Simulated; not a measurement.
# C: a slab and its surfaces, (110), 3 layers, part 2 of 3

What do the surfaces of C (110), 3 layers cost, and how tightly do they hold an electron? The runs shown use PAW. Its runs: bulk cell relaxed (PAW); bulk in the slab's orientation (PAW); the reference run (PAW); atoms relaxed (PAW); no images along the normal (PAW); core holes in 1s of C (PAW).

DFT r²SCAN; a cell built from a prototype (diamond type), not taken from measurement. Earlier steps stand in the parts before.

### 5 Slab as cut, PAW

The input, input.yaml:

```yaml
crystal:
  lattice:
    - [2.5174486404, 0.0, 0.0]
    - [0.0, 3.5602100098, 0.0]
    - [0.0, 0.0, 18.5174]
  atoms:
    - { symbol: C, position: [0.75, 0.125, 0.432024781] }
    - { symbol: C, position: [0.25, 0.875, 0.432024781] }
    - { symbol: C, position: [0.25, 0.625, 0.5] }
    - { symbol: C, position: [0.75, 0.375, 0.5] }
    - { symbol: C, position: [0.75, 0.125, 0.567975219] }
    - { symbol: C, position: [0.25, 0.875, 0.567975219] }
kpoints:
  mp_grid: { grid: [10, 7, 1] }
scf:
  occupations: { method: fermi_dirac, width: 0.02 }
hamiltonian:
  xc: r2scan
  pseudopotentials: { kind: paw }
output:
  forces: true
  stress: true
  eigenvalues: true
  populations: true
efield:
  axis: 3
  amplitude: 0
  dipole_correction: true
```

Command:

```console
$ dft run input.yaml --threads 2 --pin off --max-ram 4096MiB --backend cpu --events-out ev --progress --plain --runs-dir out
```

Output:

```text
Engine: dft
Pseudopotentials: kind: paw
Pseudopotential: C, paw, valence charge 4, recommended cutoff 500 eV (meta_gga)
Functional definition: r2SCAN
  parameter k0 = 0.174
  parameter k1 = 0.065
  parameter a1 = 4.9479
  exchange = r2scan_x(k0 = k0, k1 = k1, a1 = a1)
  correlation = r2scan_c
Crystal: 6 atoms, lattice volume = 165.965 Å³
Basis set: ecut = 500 eV, 4231 PW (Γ), exchange–correlation on 80×108×576 points (64 copies of the dense FFT grid, shifted against one another)
Bands: 18, of which v1, the nominal top of the filled ones, is band 12 counted from 1 (11 counted from 0)
Symmetry: 4 space group operations
k-points: 24 of 70
Non-local potential: C, projectors of the file, l = 0: 2, l = 1: 2, l = 2: 1
PAW form: soft (Blöchl's): semilocal exchange-correlation on the pseudo side does not see the compensation charge
PAW frozen core: C, regenerated for the run's functional (the file was generated under x = pbe(κ = 0.804, μ = 0.2195149727645171), c = pbe(β = 0.06672455060314922))
PAW one-centre angular grid: C, 302 points (default); XC on 239 of its mesh's 2573 points in the sphere
Initial density: superposition of atomic densities (neutral atoms: chi_scale 0, normalization atom), corrected by the library's trained network
Initial wavefunctions: pseudopotential atomic-orbital guess
Functional: x = r2scan, c = r2scan; τ floored in thin density (d = 2e-4 eV/Å³)
SCF iter   1: F=—  HF=-1501.802146 eV  |F-HF|=—  |Δ(HF+E_count)|=         —  Δρ=1.04e-2  dr2=3.60e-1  dr2_τ=6.93e-1  ethr=1.77e-3  p=0.000 e·Å  D=3.44e-15 V/Å  ΔV_dip=-0.00 eV  dr2_dipole=7.60e-8  V_vac-E_F(+/−)=5.42/5.42 eV  ⟨swp⟩=9.5  Hψ=3064  notcnv=0
efield: sawtooth ramp at fractional position 0.9500 (placed from the atoms, in the widest stretch of the axis that holds none; the zero of the levels goes with the place), width 0.1000; the density the first Hamiltonian is built on has a dipole p = 0.000 e·Å; the dipole correction subtracts the counter field D = 3.44e-15 V/Å, which shifts the + side's vacuum level by -0.00 eV against the − side's; the planar-averaged density in the ramp window peaks in size at 4.8e-5 e/Å³
preconditioner: auto → LDOS  [metal: Δε(μ)=0.044 eV  Ē_g=13.972 eV  σ=0.020 eV  W_gap=0.40  n_scr=20 (ndim 8)  ℏωp=14.1 eV  f_vac=0.673  D(μ)=3.89/eV (n_scr^D=26)  β→1.0]
SCF iter   2: F=—  HF=-1501.837415 eV  |F-HF|=—  |Δ(HF+E_count)|=   3.53e-2  Δρ=3.54e-3  dr2=1.50e-2  dr2_τ=3.28e-3  ethr=1.50e-3  p=0.000 e·Å  D=3.25e-5 V/Å  ΔV_dip=-0.00 eV  dr2_dipole=4.83e-8  V_vac-E_F(+/−)=5.98/5.98 eV  ⟨swp⟩=3.5  Hψ=969  notcnv=0  defer=29
SCF iter   3: F=—  HF=-1501.844259 eV  |F-HF|=—  |Δ(HF+E_count)|=   6.84e-3  Δρ=7.25e-4  dr2=3.34e-3  dr2_τ=7.28e-5  ethr=6.23e-5  p=0.000 e·Å  D=1.21e-5 V/Å  ΔV_dip=-0.00 eV  dr2_dipole=6.48e-11  V_vac-E_F(+/−)=6.05/6.05 eV  ⟨swp⟩=3.6  Hψ=899  notcnv=0  defer=30
SCF iter   4: F=—  HF=-1501.844032 eV  |F-HF|=—  |Δ(HF+E_count)|=   2.27e-4  Δρ=2.25e-4  dr2=1.79e-4  dr2_τ=4.49e-6  ethr=1.39e-5  p=0.000 e·Å  D=7.26e-6 V/Å  ΔV_dip=-0.00 eV  dr2_dipole=1.06e-10  V_vac-E_F(+/−)=6.13/6.13 eV  ⟨swp⟩=3.2  Hψ=758  notcnv=0  defer=29
SCF iter   5: F=—  HF=-1501.844081 eV  |F-HF|=—  |Δ(HF+E_count)|=   4.87e-5  Δρ=1.01e-4  dr2=2.55e-5  dr2_τ=5.90e-7  ethr=7.48e-7  p=0.000 e·Å  D=2.66e-6 V/Å  ΔV_dip=-0.00 eV  dr2_dipole=2.17e-11  V_vac-E_F(+/−)=6.16/6.16 eV  ⟨swp⟩=2.3  Hψ=789  notcnv=0  defer=29
SCF iter   6: F=—  HF=-1501.844021 eV  |F-HF|=—  |Δ(HF+E_count)|=   6.03e-5  Δρ=2.72e-5  dr2=1.55e-6  dr2_τ=5.72e-8  ethr=1.06e-7  p=0.000 e·Å  D=4.59e-7 V/Å  ΔV_dip=-0.00 eV  dr2_dipole=5.93e-12  V_vac-E_F(+/−)=6.17/6.17 eV  ⟨swp⟩=2.5  Hψ=772  notcnv=0  defer=29
SCF iter   7: F=-1501.844022 eV  HF=-1501.844022 eV  |F-HF|=8.43e-8  |Δ(HF+E_count)|=   8.21e-7  Δρ=5.70e-6  dr2=4.64e-8  dr2_τ=3.14e-9  ethr=4.17e-10  p=0.000 e·Å  D=2.49e-8 V/Å  ΔV_dip=-0.00 eV  dr2_dipole=1.70e-14  V_vac-E_F(+/−)=6.17/6.17 eV  ⟨swp⟩=15.2  Hψ=3085  notcnv=0
SCF 1 converged in 7 iterations: F = -1501.844022 eV  dr2 = 4.64e-8
SCF converged after 7 iterations
Free energy (F): -1501.844022 eV
Harris-Foulkes:  -1501.844022 eV  (|F-HF|=8.43e-8)
Internal energy: -1501.838938 eV  (E = F + TS)
E sigma→0 (E₀):  -1501.841480 eV
Entropy (-TS):   -0.005083 eV (-0.847 meV/atom)
Fermi energy:    -2.236450 eV
Dipole field:    D = -0.000000 V/Å  (p = -0.000000 e·Å, saw-weighted, corrected)
Work function:   Φ+ = 6.1747 eV   Φ− = 6.1747 eV
Levels:          The Fermi level and band energies are counted from a zero that moves with the ramp; work functions are not
--- Per-component energies (eV) ---
  E_band       = -253.121668
  E_kinetic    = 524.578557
  E_local      = -11727.841303  (includes V_loc(G=0)·N_el)
  E_nonlocal   = 157.941247
  E_hartree    = 5595.816334
  E_xc         = -277.823622
  E_vxc        = -384.496311  (∫ρ·V_xc dr)
  E_paw        = -601.966966  (= ΣΔE_a)
  E_vpaw       = -36.270748  (= ΣTr[D̂ρ^β])
  E_aug_tail   = 0.000022  (compensation charges beyond the density's cutoff)
  E_vtau       = 21.330979  (kinetic-family band-sum trace: ∫τ·v_τ [+ j·A + Jᵃ·Aᵃ] dr)
  E_efield     = 0.000000  (sawtooth field / dipole correction)
  E_vefield    = 0.000000  (∫n·V_field dr)
  E_ewald      = 4827.605435
  E_core_change = -0.148642  (= ΣΔE_core)
  E_smearing   = -0.005083  (= −TS)
  E_closure    = 0.000000  (closes the sum)
  Σ components = -1501.844022   (vs F -1501.844022, Δ=0.00e0)
--- Forces (eV/Å), atoms counted from 1 ---
  atom   1  C      0.00000000    -4.73364363     0.98255758
  atom   2  C      0.00000000     4.73364363     0.98255758
  atom   3  C      0.00000000    -1.47900881     0.00000151
  atom   4  C      0.00000000     1.47900881     0.00000151
  atom   5  C      0.00000000    -4.73364265    -0.98255958
  atom   6  C      0.00000000     4.73364265    -0.98255958
  max |Σ_I F_I| component: 9.72e-7 eV/Å
--- Stress (GPa, compression-positive) ---
       -4.474288      -0.000000       0.000000
       -0.000000      -6.597573      -0.000000
        0.000000      -0.000000      -4.775663
  P = ⅓ Tr σ = -5.2825 GPa (-52.825 kbar)
--- Band table (eV; the first three rows and the last of 24) ---
  k-point 0: bands = ["-23.2160", "-18.9584", "-15.6397", "-14.1021", "-9.4540", "-9.2846", "-9.2695", "-7.6154", "-4.7145", "-4.6015", "-2.7190", "-1.9763", "-1.7854", "1.6537", "3.6022", "3.9622", "4.3923", "4.5179"]
  k-point 1: bands = ["-23.0248", "-18.8348", "-16.9130", "-13.0709", "-11.0256", "-8.8310", "-7.9671", "-7.4499", "-4.6839", "-4.0844", "-3.1357", "-3.1060", "-1.0128", "1.0396", "3.7936", "4.2213", "4.4591", "4.8589"]
  k-point 2: bands = ["-22.4548", "-18.6638", "-18.5147", "-12.5182", "-12.0181", "-7.8178", "-7.0448", "-6.9671", "-4.6138", "-4.0495", "-4.0272", "-2.8604", "-1.0915", "-0.1048", "4.2645", "4.9390", "4.9439", "5.6499"]
  k-point 23: bands = ["-17.4906", "-17.4906", "-14.7372", "-14.7372", "-13.9173", "-13.9173", "-8.9891", "-8.9891", "-7.4381", "-7.4381", "-2.7586", "-2.7586", "-1.2684", "-1.2684", "7.3717", "7.3717", "8.0835", "8.0835"]
--- Löwdin populations: 6 sites ---
  site symbol       q [e]
     0      C      3.9870
     1      C      3.9870
     2      C      3.9302
     3      C      3.9302
     4      C      3.9870
     5      C      3.9870
  spilling = 0.007988 (of n_electrons = 24.000000)
```

Wall time 6.9 s (2 threads of Intel Xeon Platinum 8488C (Sapphire Rapids), shared host); peak memory 0.69 GiB.

This run gives: no gap; largest force 4.835 eV/Å; work function 6.17 eV.

### 6 Atoms relaxed, PAW

Edit input.yaml of step 5 so:

```diff
@@ -23,3 +23,5 @@
   eigenvalues: true
-  populations: true
+relax:
+  f_tol: 0.01
+  max_steps: 40
 efield:
```

Command:

```console
$ dft run input.yaml --threads 2 --pin off --max-ram 4096MiB --backend cpu --events-out ev --progress --plain --runs-dir out
```

Output, cut to the lines that bear on the results:

```text
Warning: output.stress: scf.convergence.dr2_threshold = 1e-7 eV (the SCF's general default) is looser than the 6e-10 eV advised for a printed stress (1e-10 eV for each atom of the cell: 6). What an SCF threshold leaves in a stress goes as its square root, and in the free energy as the [...]
[... 3 set-up lines as earlier in the session ...]
[...]
Crystal: 6 atoms, lattice volume = 165.965 Å³
[...]
relax step   2: F+E_penalty+E_count = -1502.91241993 eV  Δ(F+E_penalty+E_count) = -1.068e0 eV  max|allowed force component| = 1.826e0 eV/Å  Δτ_max = 0.0971 Å  (5 SCF iters, dr2 threshold 1.00e-4 eV, accepted)
[...]
relax step   3: F+E_penalty+E_count = -1503.12062066 eV  Δ(F+E_penalty+E_count) = -2.082e-1 eV  max|allowed force component| = 6.855e-2 eV/Å  Δτ_max = 0.0591 Å  (5 SCF iters, dr2 threshold 1.00e-4 eV, accepted)
SCF iter   1: F=—  HF=-1503.121007 eV  |F-HF|=—  |Δ(HF+E_count)|=         —  Δρ=7.54e-4  dr2=1.11e-3  dr2_τ=6.39e-4  ethr=1.89e-5  p=0.000 e·Å  D=3.21e-8 V/Å  ΔV_dip=-0.00 eV  dr2_dipole=1.47e-12  V_vac-E_F(+/−)=5.93/5.93 eV  ⟨swp⟩=2.9  Hψ=1242  notcnv=0  defer=30
```

### 7 The output, continued: atoms relaxed, PAW files

The log, continued, cut to the lines that bear on the results:

```text
[...]
SCF iter   2: F=—  HF=-1503.121056 eV  |F-HF|=—  |Δ(HF+E_count)|=   4.92e-5  Δρ=3.95e-4  dr2=2.26e-4  dr2_τ=1.10e-5  ethr=4.63e-6  p=-0.000 e·Å  D=-2.80e-7 V/Å  ΔV_dip=0.00 eV  dr2_dipole=2.64e-14  V_vac-E_F(+/−)=5.91/5.91 eV  ⟨swp⟩=3.1  Hψ=1044  notcnv=0  defer=30
[...]
  atoms:
    - { symbol: C, position: [0.75, 0.09764776503374291, 0.43882616151904114] }
    - { symbol: C, position: [0.25, 0.9023522349662568, 0.43882616151904114] }
    - { symbol: C, position: [0.25, 0.6099965082543326, 0.4999999962440962] }
    - { symbol: C, position: [0.75, 0.39000349174566723, 0.4999999962440962] }
    - { symbol: C, position: [0.75, 0.09764776778488336, 0.5611738422368628] }
    - { symbol: C, position: [0.25, 0.9023522322151165, 0.5611738422368628] }
```

Run time: 31 s. Hardware: 2 threads of Intel Xeon Platinum 8488C (Sapphire Rapids), shared host; peak memory 0.71 GiB.

The steps of the relaxation:

```
step  energy from step 1 (eV/cell)  largest force component (eV/Å)
   1                        0.0000                          4.7334
   2                       -1.0684                          1.8259
   3                       -1.2766                          0.0686
   4                       -1.2770                          0.0288
   5                       -1.2770                          0.0006
```

Step 1 is the start.

The largest move, 0.16 Å, is shared by several atoms, C1 among them.

Result: no gap; work function 5.91 eV.

[end of part 2 of 3]
